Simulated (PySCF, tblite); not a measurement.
# C4H10B2GeO2: geometry, infrared bands and NMR shifts

Aim: predict the infrared bands and NMR shifts of C4H10B2GeO2 (`[GeH3][O]C1=CCOBCB1`).

The runs use tblite 0.8.0 and PySCF 2.14.0, with density-fitted response routines of our own; the level of theory stands in each step. All values are computed, except where a source is named. Atoms are numbered from 0 throughout.

### Step 1. Starting geometry

19 atoms, charge 0, multiplicity 1; geometry from: force field or distance geometry start.

Bonds of the start (Å): Ge0–O1 1.81, O1–C2 1.39, C2–C3 1.32, C3–C4 1.47, C4–O5 1.37, O5–B6 1.45, B6–C7 1.60, C7–B8 1.59, B8–C2 1.57, Ge0–H9 1.55, Ge0–H10 1.54, Ge0–H11 1.54, C3–H12 1.08, C4–H13 1.10, C4–H14 1.13, B6–H15 1.19, C7–H16 1.11, C7–H17 1.13, B8–H18 1.18.

### Step 2. Relaxing the molecule with GFN2-xTB

Job settings and geometry (Å):

```
{"job": {"kind": "relax", "xc": "GFN2-xTB", "basis": "xTB"}, "charge": 0, "multiplicity": 1}
Ge     3.003800    -0.014400    -0.842800
O      2.008600     0.455100     0.595200
C      0.639700     0.197800     0.598200
C      0.268500    -1.040000     0.341800
C     -1.023500    -1.730400     0.256700
O     -2.077300    -1.011300    -0.235400
B     -2.418100     0.174700     0.528400
C     -1.750300     1.610300     0.315300
B     -0.275500     1.442500     0.877000
H      4.186600     0.986100    -0.959800
H      2.134900     0.006700    -2.109300
H      3.622800    -1.401400    -0.571000
H      1.116300    -1.696900     0.202300
H     -1.207500    -2.239100     1.214300
H     -0.860500    -2.580200    -0.463000
H     -3.585300     0.245400     0.738500
H     -2.319300     2.425400     0.803600
H     -1.741700     1.741600    -0.807900
H      0.268000     2.437200     1.190300
```

The run is started by

```bash
OMP_NUM_THREADS=1 python probes_run.py task.json out
```

This one command runs all jobs of the session in turn.

The log of the run:

```text
step      E/eV     max force
  0    -711.78729    3.059
  1    -712.16346    2.113
  2    -712.47330    2.120
  3    -712.62204    1.112
  4    -712.70055    0.681
  5    -712.74293    0.634
  6    -712.81316    0.557
  7    -712.85833    0.532
  8    -712.90622    0.518
  9    -712.94904    0.606
 10    -712.99780    0.608
 11    -713.04002    0.459
 12    -713.07545    0.431
 13    -713.10164    0.399
 14    -713.12065    0.306
 15    -713.13658    0.335
 16    -713.15239    0.325
 17    -713.16634    0.334
 18    -713.17684    0.228
 19    -713.18413    0.199
 20    -713.19006    0.168
 21    -713.19603    0.173
 22    -713.20125    0.137
 23    -713.20523    0.160
 24    -713.20910    0.171
 25    -713.21442    0.199
 26    -713.22191    0.235
 27    -713.23035    0.210
 28    -713.23808    0.234
 29    -713.24517    0.234
 30    -713.25400    0.248
 31    -713.26723    0.316
 32    -713.27996    0.286
 33    -713.29075    0.240
 34    -713.29966    0.208
 35    -713.30749    0.235
 36    -713.31507    0.184
 37    -713.32049    0.139
 38    -713.32369    0.130
 39    -713.32634    0.199
 40    -713.33011    0.247
 41    -713.33564    0.216
 42    -713.33988    0.138
 43    -713.34175    0.134
 44    -713.34433    0.124
 45    -713.34742    0.147
 46    -713.35115    0.155
 47    -713.35446    0.119
 48    -713.35727    0.144
 49    -713.35950    0.122
 50    -713.36120    0.093
 51    -713.36239    0.063
 52    -713.36319    0.059
 53    -713.36393    0.065
 54    -713.36482    0.072
 55    -713.36590    0.076
 56    -713.36704    0.074
 57    -713.36810    0.078
 58    -713.36914    0.082
 59    -713.37029    0.081
 60    -713.37174    0.092
 61    -713.37359    0.138
 62    -713.37568    0.148
 63    -713.37792    0.128
 64    -713.38034    0.129
 65    -713.38284    0.136
 66    -713.38533    0.136
 67    -713.38773    0.130
 68    -713.39052    0.123
 69    -713.39382    0.151
 70    -713.39817    0.149
 71    -713.40430    0.188
 72    -713.40921    0.171
 73    -713.41264    0.186
 74    -713.41694    0.141
 75    -713.42214    0.190
 76    -713.42735    0.234
 77    -713.43568    0.314
 78    -713.44462    0.278
 79    -713.45478    0.282
 80    -713.46044    0.479
 81    -713.47089    0.231
 82    -713.47736    0.145
 83    -713.48524    0.205
 84    -713.49143    0.137
 85    -713.49688    0.159
 86    -713.49956    0.151
 87    -713.50140    0.140
 88    -713.50355    0.109
 89    -713.50595    0.087
 90    -713.50752    0.094
 91    -713.50915    0.088
 92    -713.51022    0.056
 93    -713.51096    0.058
 94    -713.51158    0.056
 95    -713.51206    0.050
 96    -713.51258    0.056
 97    -713.51315    0.059
 98    -713.51373    0.061
 99    -713.51423    0.043
100    -713.51469    0.046
101    -713.51517    0.051
102    -713.51572    0.058
103    -713.51643    0.068
104    -713.51739    0.098
105    -713.51872    0.120
106    -713.52043    0.121
107    -713.52230    0.103
108    -713.52407    0.093
109    -713.52571    0.106
110    -713.52764    0.127
111    -713.52958    0.112
112    -713.53153    0.116
113    -713.53256    0.077
114    -713.53365    0.064
115    -713.53451    0.068
116    -713.53514    0.055
117    -713.53550    0.033
118    -713.53576    0.033
119    -713.53599    0.030
120    -713.53620    0.030
121    -713.53637    0.028
122    -713.53651    0.025
123    -713.53663    0.025
124    -713.53671    0.025
125    -713.53679    0.021
126    -713.53685    0.019
127    -713.53691    0.018
128    -713.53696    0.020
129    -713.53701    0.022
130    -713.53707    0.022
131    -713.53713    0.015
132    -713.53717    0.013
133    -713.53720    0.013
134    -713.53723    0.015
135    -713.53725    0.013
136    -713.53727    0.010
```

Relaxation path: (not every step is listed)

| step | energy from step 0 (eV) | largest force (eV/Å) |
| --- | --- | --- |
| 0 | 0.0000 | 3.0590 |
| 1 | -0.3762 | 2.1129 |
| 2 | -0.6860 | 2.1198 |
| 3 | -0.8347 | 1.1121 |
| 4 | -0.9133 | 0.6806 |
| 5 | -0.9556 | 0.6339 |
| 6 | -1.0259 | 0.5574 |
| 7 | -1.0710 | 0.5316 |
| 8 | -1.1189 | 0.5184 |
| 20 | -1.4028 | 0.1677 |
| 32 | -1.4927 | 0.2856 |
| 44 | -1.5570 | 0.1235 |
| 56 | -1.5797 | 0.0736 |
| 68 | -1.6032 | 0.1230 |
| 80 | -1.6731 | 0.4787 |
| 92 | -1.7229 | 0.0564 |
| 104 | -1.7301 | 0.0980 |
| 116 | -1.7478 | 0.0553 |
| 128 | -1.7497 | 0.0196 |
| 131 | -1.7498 | 0.0154 |
| 132 | -1.7499 | 0.0131 |
| 133 | -1.7499 | 0.0127 |
| 134 | -1.7499 | 0.0151 |
| 135 | -1.7500 | 0.0130 |
| 136 | -1.7500 | 0.0099 |

Distances of close pairs at the start and the end, largest changes first:

| bond | before (Å) | after (Å) | change (Å) |
| --- | --- | --- | --- |
| O5–B6 | 1.451 | 1.324 | -0.127 |
| Ge0–H9 | 1.554 | 1.487 | -0.067 |
| Ge0–O1 | 1.811 | 1.750 | -0.061 |
| C4–O5 | 1.367 | 1.417 | +0.050 |
| Ge0–H11 | 1.543 | 1.504 | -0.039 |
| C7–H17 | 1.131 | 1.092 | -0.039 |
| C7–B8 | 1.587 | 1.556 | -0.031 |
| Ge0–H10 | 1.536 | 1.505 | -0.031 |

The end geometry stands in the next job.

### Step 3. Harmonic vibrations with GFN2-xTB

Job settings and geometry (Å):

```
{"job": {"kind": "ir", "xc": "GFN2-xTB", "basis": "xTB"}, "charge": 0, "multiplicity": 1}
Ge     3.317879    -0.123450    -0.480850
O      1.867443     0.787992    -0.124736
C      0.562268     0.385148    -0.008404
C      0.240713    -0.910664    -0.151567
C     -1.125782    -1.513192    -0.045506
O     -1.894730    -1.086941     1.066383
B     -2.312391     0.157116     1.245112
C     -1.961568     1.311543     0.193196
B     -0.430617     1.532248     0.362132
H      4.319778     0.974153    -0.434645
H      3.223466    -0.763096    -1.840090
H      3.566318    -1.179258     0.561294
H      1.041900    -1.620653    -0.348680
H     -1.035493    -2.600229     0.047077
H     -1.694276    -1.294005    -0.962774
H     -2.948718     0.341090     2.211178
H     -2.558732     2.207077     0.339977
H     -2.196087     0.893742    -0.788485
H      0.008825     2.510630     0.831698
```

The log of the run:

```text
mode    cm-1     km/mol
  1      46.0      0.64
  2     105.8      0.97
  3     116.9      2.53
  4     144.0      0.78
  5     184.3      1.55
  6     233.3      2.47
  7     265.6      2.40
  8     296.0      1.29
  9     340.3      4.52
 10     392.7      0.45
 11     415.6      9.98
 12     499.2     38.13
 13     557.6     67.53
 14     568.8     82.59
 15     605.3     67.27
 16     671.5     80.63
 17     681.8      2.34
 18     740.6    294.90
 19     758.5     42.47
 20     765.5     70.81
 21     785.8      4.54
 22     816.9    172.85
 23     827.1    136.20
 24     842.2      7.89
 25     878.5     18.74
 26     916.0     67.11
 27     944.5     19.47
 28     972.6      1.96
 29    1015.4     50.64
 30    1065.5    170.05
 31    1088.6    309.77
 32    1128.4     46.05
 33    1132.5     64.40
 34    1202.7     45.42
 35    1219.6     24.16
 36    1285.7    113.68
 37    1302.2     12.36
 38    1358.4    118.94
 39    1449.2      4.22
 40    1472.3      0.36
 41    1622.3     68.94
 42    1919.5    113.29
 43    1978.3    531.67
 44    2105.1    342.70
 45    2626.3    165.96
 46    2641.0    133.04
 47    2841.0     31.03
 48    2944.7     21.86
 49    2953.2     18.26
 50    2967.9     92.76
 51    3034.8     51.37
```

The strongest bands and the atoms that carry them (share of the mass-weighted mode):

| cm⁻¹ | km/mol | atoms |
| --- | --- | --- |
| 741 | 294.9 | H10 20 %, H11 20 %, H9 19 % |
| 817 | 172.8 | H9 41 %, H10 17 %, H11 17 %, H12 14 % |
| 827 | 136.2 | H10 47 %, H11 47 % |
| 1066 | 170.1 | H15 43 %, O5 14 %, B6 11 % |
| 1089 | 309.8 | B8 23 %, C7 18 %, C2 12 %, H18 10 % |
| 1978 | 531.7 | H11 54 %, H10 44 % |
| 2105 | 342.7 | H9 94 % |
| 2626 | 166.0 | H15 91 % |

### Step 4. Nuclear shieldings: PBE0/pcSseg-1

Same as in step 3 but for these lines:

```diff
@@ -1,2 +1,2 @@
-{"job": {"kind": "ir", "xc": "GFN2-xTB", "basis": "xTB"}, "charge": 0, "multiplicity": 1}
+{"job": {"kind": "nmr", "xc": "PBE0", "basis": "pcSseg-1"}, "charge": 0, "multiplicity": 1}
 Ge     3.317879    -0.123450    -0.480850
```

With the program's defaults for keys left out, this is: GIAO PBE0/pcSseg-1 NMR shielding, non-relativistic, gas phase.

The log of the run:

```text
coarse grid: 73576 points
cycle   1  E = -2434.4875857018  dE =  6.472e-01  |g| = 1.204e+00  |ddm| = 4.052e+00
cycle   2  E = -2434.1932124085  dE =  2.944e-01  |g| = 1.713e+00  |ddm| = 1.986e+00
cycle   3  E = -2434.6417397091  dE = -4.485e-01  |g| = 3.649e-01  |ddm| = 1.518e+00
cycle   4  E = -2434.6658195187  dE = -2.408e-02  |g| = 1.028e-01  |ddm| = 3.295e-01
cycle   5  E = -2434.6674784353  dE = -1.659e-03  |g| = 4.570e-02  |ddm| = 1.142e-01
cycle   6  E = -2434.6679620847  dE = -4.836e-04  |g| = 7.951e-03  |ddm| = 4.187e-02
cycle   7  E = -2434.6679729179  dE = -1.083e-05  |g| = 1.618e-03  |ddm| = 6.664e-03
cycle   8  E = -2434.6679733952  dE = -4.773e-07  |g| = 7.768e-04  |ddm| = 1.990e-03
final grid: 156424 points
cycle   9  E = -2434.6681037305  dE =  1.002e-07  |g| = 1.233e-03  |ddm| = 2.578e-03
cycle  10  E = -2434.6681032652  dE =  4.653e-07  |g| = 1.981e-03  |ddm| = 2.291e-03
cycle  11  E = -2434.6681040257  dE = -7.605e-07  |g| = 6.825e-05  |ddm| = 1.408e-03
cycle  12  E = -2434.6681040266  dE = -8.818e-10  |g| = 1.748e-05  |ddm| = 6.659e-05
converged SCF energy = -2434.6681040266

GIAO shielding tensors (ppm)
atom      isotropic    diamagn.    paramagn.     s11        s22        s33       span
  0 Ge    1440.718    2756.242   -1315.524   1332.043   1346.846   1643.265    311.223
  1 O      226.613     405.509    -178.895    131.543    245.627    302.670    171.127
  2 C        6.906     254.055    -247.149   -102.530     15.010    108.240    210.770
  3 C       56.911     262.899    -205.988    -34.905     65.048    140.590    175.496
  4 C      119.443     245.863    -126.419     93.665    105.872    158.792     65.127
  5 O      107.446     392.739    -285.293    -66.744     34.915    354.167    420.911
  6 B       55.138     194.122    -138.984     12.036     49.971    103.407     91.371
  7 C      145.094     260.081    -114.987     75.538    160.757    198.988    123.450
  8 B       30.864     192.413    -161.550    -40.223     12.563    120.251    160.473
  9 H       26.973      28.506      -1.533     19.749     22.692     38.479     18.730
 10 H       26.744      29.028      -2.284     20.485     22.467     37.279     16.794
 11 H       26.722      29.000      -2.278     20.437     22.440     37.288     16.851
 12 H       25.803      35.864     -10.061     22.360     23.603     31.447      9.086
 13 H       26.603      28.997      -2.394     21.824     27.489     30.497      8.672
 14 H       26.615      30.869      -4.254     23.064     26.015     30.765      7.702
 15 H       26.357      29.000      -2.644     24.446     25.708     28.916      4.470
 16 H       28.428      30.138      -1.710     26.300     27.237     31.748      5.449
 17 H       30.236      34.005      -3.768     26.253     29.223     35.232      8.980
 18 H       24.719      31.523      -6.804     20.382     24.965     28.810      8.428
```

Run time: 97 s. Hardware: 1 thread of Arm Neoverse N1, shared host; peak memory 0.96 GiB.

Shifts follow as δ = σ(reference) − σ, with reference shieldings (ppm) from runs at the same level and on the same kind of geometry: 1H TMS 31.72, 13C TMS 186.9, 17O H2O 336.1, 11B BF3·OEt2 100.1, 73Ge GeMe4 1331. The references are single molecules in the gas phase, so shifts against H2O, NH3, PH3, H3PO4 or CFCl3 are not on the usual liquid scales and can be off by tens of ppm. Atoms listed in one row are averaged.

| atoms | environment | σ (ppm) | δ (ppm) |
| --- | --- | --- | --- |
| C2 | alkene carbon bearing oxygen | 6.9 | 180.0 |
| C3 | β carbon of an enol-ether or enamine type C=C | 56.9 | 130.0 |
| C4 | allylic sp3 CH2 bonded to O | 119.4 | 67.5 |
| C7 | sp3 CH2 bonded to 2 B | 145.1 | 41.8 |
| H18 | hydrogen on a boron bonded to 2 C, in a 7-membered ring | 24.72 | 7.00 |
| H12 | hydrogen on a β carbon of an enol-ether or enamine type C=C | 25.80 | 5.91 |
| H15 | hydrogen on a boron bonded to C, O, in a 7-membered ring | 26.36 | 5.36 |
| H13, H14 | hydrogen on an allylic sp3 CH2 bonded to O | 26.61 | 5.11 |
| H9, H10, H11 | hydrogen on a germanium bonded to O | 26.81 | 4.90 |
| H16, H17 | hydrogen on an sp3 CH2 bonded to 2 B | 29.33 | 2.38 |
| Ge0 | germanium bonded to O, 3 H | 1441 | -110 |
| O5 | oxygen bonded to C, B, in a 7-membered ring | 107.4 | 228.6 |
| O1 | oxygen bonded to C, Ge | 226.6 | 109.5 |
| B8 | boron bonded to 2 C, H, in a 7-membered ring | 30.9 | 69.2 |
| B6 | boron bonded to C, O, H, in a 7-membered ring | 55.1 | 44.9 |

Charges from the same density, by scheme (e):

| atoms | Mulliken | IAO | Hirshfeld | ESP fit |
| --- | --- | --- | --- | --- |
| Ge0 | 0.50 | 0.73 | 0.39 | 0.47 |
| O1 | -0.71 | -0.56 | -0.21 | -0.42 |
| C2 | 0.12 | 0.09 | 0.00 | 0.13 |
| C3 | -0.32 | -0.21 | -0.07 | -0.30 |
| C4 | 0.14 | -0.06 | 0.02 | 0.20 |
| O5 | -0.46 | -0.35 | -0.15 | -0.48 |
| B6 | 0.37 | 0.28 | 0.19 | 0.62 |
| C7 | -0.64 | -0.56 | -0.21 | -0.74 |
| B8 | 0.33 | 0.15 | 0.15 | 0.43 |

Mayer bond orders: Ge0–O1 0.77, O1–C2 0.88, C2–C3 1.73, C3–C4 1.06, C4–O5 0.88, O5–B6 1.26, B6–C7 0.93, C7–B8 1.03, B8–C2 0.99.

Ring of atoms C2, C3, C4, O5, B6, C7, B8: NICS(0) -0.7, NICS(1) -2.4, NICS(1)zz 0.1 ppm (means of both faces; NICS(1) differs between them: -4.3 and -0.5).

The two faces differ (NICS(1)zz 3.6 and -3.5 ppm).

### Step 5. Outcome

```
                                                              quantity                                   value
                             strongest single infrared mode (GFN2-xTB)                   1978 cm⁻¹, 532 km/mol
                                          zero-point energy (GFN2-xTB)                           82.5 kcal/mol
                                13C shifts against TMS (PBE0/pcSseg-1)            180.0, 130.0, 67.5, 41.8 ppm
1H shifts against TMS (PBE0/pcSseg-1, means over atoms taken as alike)  7.00, 5.91, 5.36, 5.11, 4.90, 2.38 ppm
                             73Ge shifts against GeMe4 (PBE0/pcSseg-1)                                -110 ppm
                                17O shifts against H2O (PBE0/pcSseg-1)                        228.6, 109.5 ppm
                           11B shifts against BF3·OEt2 (PBE0/pcSseg-1)                          69.2, 44.9 ppm
```

**Reading.** Relaxing lowered the energy by 1.750 eV in 136 steps; the close pair that moved most is O5–B6, from 1.451 to 1.324 Å. All 51 modes are real, so the xTB geometry is a minimum. The strongest single mode, at 1978 cm⁻¹, moves mainly H11 and H10. Unscaled tight-binding wavenumbers are off by several per cent, some by more. Its intensities can rank the bands wrongly. C2 (alkene carbon bearing oxygen) lies farthest downfield among carbon, at 180.0 ppm; an sp2 carbon further deshielded by the attached heteroatom. At PBE0/pcSseg-1: Shielding is most anisotropic at O5 (span 421 ppm, paramagnetic term -285 ppm). Spin-orbit coupling is left out, which matters for shieldings and couplings at and beside the heavy atoms.
